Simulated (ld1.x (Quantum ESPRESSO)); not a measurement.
# A TM potential for Eu, from input to tests, part 2 of 2

Aim: build the potential from the settings below, then test how well it stands in for the atom: other configurations, scattering, ghost states and the plane-wave cutoff that it needs.

ld1.x (Quantum ESPRESSO) 7.5; PBEsol, scalar-relativistic. The steps go on from the part before.

### Step 3. Transferability test

Eu.test.in

```
 &input
   title='Eu', zed=63., rel=1, dft='PBESOL', iswitch=2,
   config='[Xe] 4f7 5d0 6s2 6p0'
 /
 &test
   file_pseudo='Eu.UPF', nconf=8,
   configts(1)='4f7 5d0 6s2 6p0',
   configts(2)='4f7 5d0 6s1 6p0',
   configts(3)='4f7 5d0 6s0 6p0',
   configts(4)='4f6 5d0 6s0 6p0',
   configts(5)='4f6 5d0 6s2 6p0',
   configts(6)='4f7 5d0 6s0 6p1',
   configts(7)='4f7 5d0 6s1.5 6p0',
   configts(8)='4f6 5d1 6s2 6p0'
 /
```

Command:

```
$ ld1.x < Eu.test.in > Eu.test.out
```

Eu.test.out, the pseudopotential blocks, each with the warnings that came before it:

```text
     Warning: convergence not achieved
     ---------------------- Testing the pseudopotential ----------------------

     Eu
     scalar relativistic calculation

     atomic number is 63.00   valence charge is  9.00
     dft =PBESOL   lsd =0 sic =0 latt =0  beta=0.20 tr2=1.0E-14
     mesh =1261 r(mesh) = 100.16965 xmin = -7.00 dx = 0.01250

     n l     nl             e AE (Ry)        e PS (Ry)    De AE-PS (Ry)
     4 3     4F   1( 7.00)       -0.20258       -0.20213       -0.00045
     3 2     5D   1( 0.00)       -0.11575       -0.11575       -0.00000
     1 0     6S   1( 2.00)       -0.26760       -0.26760        0.00000
     2 1     6P   1( 0.00)       -0.08668       -0.08668       -0.00000

     eps = 6.3E-11  iter =201

     Etot =  -21680.610364 Ry,  -10840.305182 Ha, -294979.731335 eV
     Etotps =   -54.737866 Ry,     -27.368933 Ha,    -744.746613 eV

     Ekin =     226.111119 Ry,     113.055559 Ha,    3076.398493 eV
     Encl =    -119.672546 Ry,     -59.836273 Ha,   -1628.227930 eV
     Ehrt =      56.019352 Ry,      28.009676 Ha,     762.182117 eV
     Ecxc =     -10.650219 Ry,      -5.325109 Ha,    -144.903610 eV
     Epseu=    -206.545573 Ry,    -103.272787 Ha,   -2810.195683 eV

     ---------------------- End of pseudopotential test ----------------------

     Warning: convergence not achieved
     ---------------------- Testing the pseudopotential ----------------------

     Eu
     scalar relativistic calculation

     atomic number is 63.00   valence charge is  9.00
     dft =PBESOL   lsd =0 sic =0 latt =0  beta=0.20 tr2=1.0E-14
     mesh =1261 r(mesh) = 100.16965 xmin = -7.00 dx = 0.01250

     n l     nl             e AE (Ry)        e PS (Ry)    De AE-PS (Ry)
     4 3     4F   1( 7.00)       -0.65801       -0.64808       -0.00993  !
     3 2     5D   1( 0.00)       -0.52492       -0.51915       -0.00577  !
     1 0     6S   1( 1.00)       -0.62627       -0.62453       -0.00174
     2 1     6P   1( 0.00)       -0.38991       -0.39099        0.00109

     eps = 1.5E-10  iter =201

     Etot =  -21680.166761 Ry,  -10840.083381 Ha, -294973.695806 eV
     Etotps =   -54.294496 Ry,     -27.147248 Ha,    -738.714247 eV
     dEtot_ae =       0.443603 Ry
     dEtot_ps =       0.443371 Ry,   Delta E=       0.000232 Ry

     Ekin =     226.565832 Ry,     113.282916 Ha,    3082.585186 eV
     Encl =    -115.599116 Ry,     -57.799558 Ha,   -1572.806097 eV
     Ehrt =      52.287909 Ry,      26.143955 Ha,     711.413246 eV
     Ecxc =     -10.400281 Ry,      -5.200141 Ha,    -141.503034 eV
     Epseu=    -207.148840 Ry,    -103.574420 Ha,   -2818.403547 eV

     ---------------------- End of pseudopotential test ----------------------

     ---------------------- Testing the pseudopotential ----------------------

     Eu
     scalar relativistic calculation

     atomic number is 63.00   valence charge is  9.00
     dft =PBESOL   lsd =0 sic =0 latt =0  beta=0.20 tr2=1.0E-14
     mesh =1261 r(mesh) = 100.16965 xmin = -7.00 dx = 0.01250

     n l     nl             e AE (Ry)        e PS (Ry)    De AE-PS (Ry)
     4 3     4F   1( 7.00)       -1.18888       -1.17289       -0.01600  !
     3 2     5D   1( 0.00)       -0.99657       -0.96697       -0.02960  !
     1 0     6S   1( 0.00)       -1.01370       -0.98162       -0.03208  !
     2 1     6P   1( 0.00)       -0.71589       -0.69222       -0.02367  !

     eps = 1.6E-15  iter =  8

     Etot =  -21679.348672 Ry,  -10839.674336 Ha, -294962.565144 eV
     Etotps =   -53.490015 Ry,     -26.745007 Ha,    -727.768728 eV
     dEtot_ae =       1.261692 Ry
     dEtot_ps =       1.247852 Ry,   Delta E=       0.013840 Ry

     Ekin =     227.686830 Ry,     113.843415 Ha,    3097.837133 eV
     Encl =    -110.752166 Ry,     -55.376083 Ha,   -1506.859990 eV
     Ehrt =      48.367779 Ry,      24.183889 Ha,     658.077158 eV
     Ecxc =     -10.187795 Ry,      -5.093897 Ha,    -138.612006 eV
     Epseu=    -208.604663 Ry,    -104.302331 Ha,   -2838.211024 eV

     ---------------------- End of pseudopotential test ----------------------

     Warning: n=1, l=0 expected 0 nodes, found 1
     Warning: n=2, l=1 expected 0 nodes, found 1
     Warning: n=4, l=3 expected 0 nodes, found 1
     ---------------------- Testing the pseudopotential ----------------------

     Eu
     scalar relativistic calculation

     atomic number is 63.00   valence charge is  9.00
     dft =PBESOL   lsd =0 sic =0 latt =0  beta=0.20 tr2=1.0E-14
     mesh =1261 r(mesh) = 100.16965 xmin = -7.00 dx = 0.01250

     n l     nl             e AE (Ry)        e PS (Ry)    De AE-PS (Ry)
     4 3     4F   1( 6.00)       -2.43627       -2.69927        0.26300  !
     3 2     5D   1( 0.00)       -1.80325       -1.80139       -0.00186
     1 0     6S   1( 0.00)       -1.62093       -1.62093        0.00000
     2 1     6P   1( 0.00)       -1.23618       -1.34200        0.10582  !

     eps = 9.8E-15  iter =  9

     Etot =  -21677.552238 Ry,  -10838.776119 Ha, -294938.123406 eV
     Etotps =   -51.583480 Ry,     -25.791740 Ha,    -701.828993 eV
     dEtot_ae =       3.058126 Ry
     dEtot_ps =       3.154387 Ry,   Delta E=      -0.096261 Ry

     Ekin =     209.204461 Ry,     104.602230 Ha,    2846.371692 eV
     Encl =     -97.746636 Ry,     -48.873318 Ha,   -1329.910736 eV
     Ehrt =      38.072255 Ry,      19.036127 Ha,     517.999415 eV
     Ecxc =      -8.892388 Ry,      -4.446194 Ha,    -120.987106 eV
     Epseu=    -192.221170 Ry,     -96.110585 Ha,   -2615.302257 eV

     ---------------------- End of pseudopotential test ----------------------

     BEWARE! Errors in PS-KS equations
     Warning: n=3, l=2 expected 0 nodes, found 2
     ---------------------- Testing the pseudopotential ----------------------

     Eu
     scalar relativistic calculation

     atomic number is 63.00   valence charge is  9.00
     dft =PBESOL   lsd =0 sic =0 latt =0  beta=0.20 tr2=1.0E-14
     mesh =1261 r(mesh) = 100.16965 xmin = -7.00 dx = 0.01250

     n l     nl             e AE (Ry)        e PS (Ry)    De AE-PS (Ry)
     4 3     4F   1( 6.00)       -1.25038       -1.76819        0.51780  !
     3 2     5D   1( 0.00)       -0.73415       -0.73415        0.00000
     1 0     6S   1( 2.00)       -0.74333       -0.74333        0.00000
     2 1     6P   1( 0.00)       -0.46600       -0.46600        0.00000

     eps = 1.1E-23  iter =  6

     Etot =  -21679.906150 Ry,  -10839.953075 Ha, -294970.150007 eV
     Etotps =   -12.095776 Ry,      -6.047888 Ha,    -164.571418 eV
     dEtot_ae =       0.704215 Ry
     dEtot_ps =      42.642090 Ry,   Delta E=     -41.937876 Ry

     Ekin =     -12.095776 Ry,      -6.047888 Ha,    -164.571418 eV
     Encl =       0.000000 Ry,       0.000000 Ha,       0.000000 eV
     Ehrt =       0.000000 Ry,       0.000000 Ha,       0.000000 eV
     Ecxc =       0.000000 Ry,       0.000000 Ha,       0.000000 eV

     ---------------------- End of pseudopotential test ----------------------

     ---------------------- Testing the pseudopotential ----------------------

     Eu
     scalar relativistic calculation

     atomic number is 63.00   valence charge is  9.00
     dft =PBESOL   lsd =0 sic =0 latt =0  beta=0.20 tr2=1.0E-14
     mesh =1261 r(mesh) = 100.16965 xmin = -7.00 dx = 0.01250

     n l     nl             e AE (Ry)        e PS (Ry)    De AE-PS (Ry)
     4 3     4F   1( 7.00)       -0.74969       -0.74312       -0.00657  !
     3 2     5D   1( 0.00)       -0.59354       -0.57938       -0.01416  !
     1 0     6S   1( 0.00)       -0.67546       -0.66482       -0.01064  !
     2 1     6P   1( 1.00)       -0.44048       -0.43689       -0.00359

     eps = 1.3E-15  iter = 14

     Etot =  -21679.931251 Ry,  -10839.965626 Ha, -294970.491534 eV
     Etotps =   -54.063955 Ry,     -27.031978 Ha,    -735.577582 eV
     dEtot_ae =       0.679113 Ry
     dEtot_ps =       0.673911 Ry,   Delta E=       0.005201 Ry

     Ekin =     227.348205 Ry,     113.674102 Ha,    3093.229904 eV
     Encl =    -114.675423 Ry,     -57.337711 Ha,   -1560.238608 eV
     Ehrt =      51.564722 Ry,      25.782361 Ha,     701.573784 eV
     Ecxc =     -10.358478 Ry,      -5.179239 Ha,    -140.934270 eV
     Epseu=    -207.942981 Ry,    -103.971491 Ha,   -2829.208392 eV

     ---------------------- End of pseudopotential test ----------------------

     Warning: convergence not achieved
     ---------------------- Testing the pseudopotential ----------------------

     Eu
     scalar relativistic calculation

     atomic number is 63.00   valence charge is  9.00
     dft =PBESOL   lsd =0 sic =0 latt =0  beta=0.20 tr2=1.0E-14
     mesh =1261 r(mesh) = 100.16965 xmin = -7.00 dx = 0.01250

     n l     nl             e AE (Ry)        e PS (Ry)    De AE-PS (Ry)
     4 3     4F   1( 7.00)       -0.41971       -0.41509       -0.00463
     3 2     5D   1( 0.00)       -0.31120       -0.30930       -0.00190
     1 0     6S   1( 1.50)       -0.44219       -0.44200       -0.00020
     2 1     6P   1( 0.00)       -0.23297       -0.23356        0.00059

     eps = 1.2E-10  iter =201

     Etot =  -21680.433479 Ry,  -10840.216739 Ha, -294977.324687 eV
     Etotps =   -54.560944 Ry,     -27.280472 Ha,    -742.339456 eV
     dEtot_ae =       0.176885 Ry
     dEtot_ps =       0.176923 Ry,   Delta E=      -0.000037 Ry

     Ekin =     226.306664 Ry,     113.153332 Ha,    3079.059024 eV
     Encl =    -117.731294 Ry,     -58.865647 Ha,   -1601.815859 eV
     Ehrt =      54.185607 Ry,      27.092803 Ha,     737.232736 eV
     Ecxc =     -10.525037 Ry,      -5.262518 Ha,    -143.200419 eV
     Epseu=    -206.796884 Ry,    -103.398442 Ha,   -2813.614939 eV

     ---------------------- End of pseudopotential test ----------------------

     BEWARE! Errors in PS-KS equations
     ---------------------- Testing the pseudopotential ----------------------

     Eu
     scalar relativistic calculation

     atomic number is 63.00   valence charge is  9.00
     dft =PBESOL   lsd =0 sic =0 latt =0  beta=0.20 tr2=1.0E-14
     mesh =1261 r(mesh) = 100.16965 xmin = -7.00 dx = 0.01250

     n l     nl             e AE (Ry)        e PS (Ry)    De AE-PS (Ry)
     4 3     4F   1( 6.00)       -0.61735       -0.61735        0.00000
     3 2     5D   1( 1.00)       -0.19552       -0.24232        0.04681  !
     1 0     6S   1( 2.00)       -0.30007       -0.35704        0.05697  !
     2 1     6P   1( 0.00)       -0.09677       -0.09677        0.00000

     eps = 3.9E-22  iter =  4

     Etot =  -21680.359526 Ry,  -10840.179763 Ha, -294976.318511 eV
     Etotps =    -4.660523 Ry,      -2.330262 Ha,     -63.409652 eV
     dEtot_ae =       0.250838 Ry
     dEtot_ps =      50.077343 Ry,   Delta E=     -49.826505 Ry

     Ekin =      -4.660523 Ry,      -2.330262 Ha,     -63.409652 eV
     Encl =       0.000000 Ry,       0.000000 Ha,       0.000000 eV
     Ehrt =       0.000000 Ry,       0.000000 Ha,       0.000000 eV
     Ecxc =       0.000000 Ry,       0.000000 Ha,       0.000000 eV

     ---------------------- End of pseudopotential test ----------------------
```

2 tests gave no usable energy difference (4f6 5d0 6s2 6p0; 4f6 5d1 6s2 6p0).

Energies count from the reference configuration 4f7 5d0 6s2 6p0; the error is all-electron less pseudo. A star marks tests that logged a warning.

| valence configuration | charge | ΔE all-electron (eV) | error AE − PS (meV) |
| --- | --- | --- | --- |
| 4f7 5d0 6s1 6p0 * | +1 | 6.036 | +3.2 |
| 4f7 5d0 6s0 6p0 | +2 | 17.166 | +188 |
| 4f6 5d0 6s0 6p0 * | +3 | 41.608 | -1310 |
| 4f7 5d0 6s0 6p1 | +1 | 9.240 | +71 |
| 4f7 5d0 6s1.5 6p0 * | +0.5 | 2.407 | -0.5 |

### Step 4. Scattering by logarithmic derivatives

Taken from the files of the generation run. The phase is arctan(r·u′/u) with u = r·R, unwrapped, with energies in Ry. A pole is an energy at which the radial function vanishes at the test radius. The pseudo phase is shifted by a multiple of π to meet the all-electron one at the reference energy. Levels narrower than the energy grid can be missing from the poles. The last column is the largest difference on the grid between −1 and +1 Ry.

```tsv
channel	radius (bohr)	reference (Ry)	poles AE	poles PS	window around the reference with phases within 0.05 rad (Ry)	largest difference near zero (rad)
s	4.54	-0.27	0.22, 2.99	0.14, 0.40, 2.98	below 0.1	3.090
p	4.54	-0.09	-1.75, 0.79, 3.76	0.58, 1.45, 4.29	-1.7 to 0.4	0.815
d	4.54	-0.12	0.04, 1.93	0.04, 2.04	below 0.6	0.151
f	4.54	-0.20	-0.20, 1.47, 3.79	-0.19, 1.64, 4.55	below 0.4	0.198
```

Phases (rad) along the scan:

| E (Ry) | s AE | s PS | d AE | d PS |
| --- | --- | --- | --- | --- |
| -2.00 | 1.395 | 1.395 | 1.412 | 1.412 |
| -1.52 | 1.359 | 1.358 | 1.387 | 1.387 |
| -1.04 | 1.282 | 1.281 | 1.345 | 1.345 |
| -0.56 | 0.951 | 0.947 | 1.236 | 1.237 |
| -0.08 | -1.337 | -1.343 | -1.184 | -1.184 |
| 0.40 | -1.641 | -4.710 | -1.900 | -1.891 |
| 0.88 | -1.824 | -4.897 | -3.638 | -3.487 |
| 1.36 | -2.744 | -5.354 | -4.548 | -4.522 |
| 1.84 | -4.423 | -7.449 | -4.694 | -4.676 |
| 2.32 | -4.617 | -7.739 | -4.780 | -4.756 |
| 2.80 | -4.691 | -7.830 | -4.899 | -4.841 |
| 3.28 | -4.743 | -7.891 | -5.522 | -5.042 |
| 3.76 | -4.796 | -7.968 | -7.553 | -6.952 |
| 4.24 | -4.888 | -8.223 | -7.748 | -7.660 |
| 4.72 | -5.282 | -10.601 | -7.815 | -7.772 |

### Step 5. Plane-wave convergence, by spherical Bessel functions

This step uses the generator's waves and projectors in a separate script. Basis: spherical Bessel functions vanishing at 20 bohr, q² up to the cutoff; potential fixed at the reference.

All-electron valence levels (Ry): 6s -0.2676, 6p -0.0867, 5d -0.1158, 4f -0.2026. The lowest levels of each channel (Ry) by cutoff; the last column sums, over occupied levels, occupation times the distance from the level at 400 Ry. A positive value at high cutoff is not a bound level.

| cutoff (Ry) | s #1 | p #1 | d #1 | f #1 | Σ f·Δε (mRy) |
| --- | --- | --- | --- | --- | --- |
| 8 | -0.2673 | -0.0866 | -0.0928 | 0.0941 | 2053.3 |
| 18 | -0.2676 | -0.0866 | -0.1158 | 0.0941 | 2052.8 |
| 35 | -0.2676 | -0.0866 | -0.1158 | 0.0941 | 2052.8 |
| 55 | -0.2676 | -0.0866 | -0.1158 | 0.0941 | 2052.8 |
| 90 | -0.2676 | -0.0866 | -0.1158 | 0.0941 | 2052.8 |
| 140 | -0.2676 | -0.0866 | -0.1158 | 0.0941 | 2052.7 |
| 230 | -0.2676 | -0.0866 | -0.1158 | 0.0939 | 2051.3 |
| 400 | -0.2676 | -0.0866 | -0.1158 | -0.1991 | 0.0 |

The sum stays within 10 mRy only somewhere over 300 Ry and within 1 mRy only somewhere over 300 Ry. The sum leaves out empty levels, which can need more. Ghost test: no level below the all-electron spectrum of its channel (s, p, d, f tested).

### Step 6. What came out

This closing draws on all 2 parts.

| quantity | value |
| --- | --- |
| cutoffs for 10 and 1 mRy, occupied levels | over 300 Ry and over 300 Ry |
| bound ghosts | none found |
| largest test error (AE − PS) | -1310 meV, for 4f6 5d0 6s0 6p0 (one of 6 tests with a warning) (2 tests unsolved) |
| largest phase difference near zero energy, channels read | 3.090 rad |

What this shows: The worst unpolarised test, 4f6 5d0 6s0 6p0, is off by 1310 meV on 41.6 eV; by total energies transferability rates as poor. Of the tests 2 gave no usable energy difference, which is a warning in itself. By its cutoff, over 300 Ry for the looser tolerance, it is very hard. The slowest occupied level is 4f: taken alone it needs over 300 Ry to come within 1 mRy, against 8 Ry for 6s. It is free of bound ghosts as far as tested. Near zero energy the largest phase difference among the channels read is 3.09 rad, in the s channel. A step near π is an extra or missing state, not a misfit of shape.

Timing: the run behind this needed 4.1 s (wall time) on one thread of Arm Neoverse N1. The machine was shared with other jobs, which can slow a run.
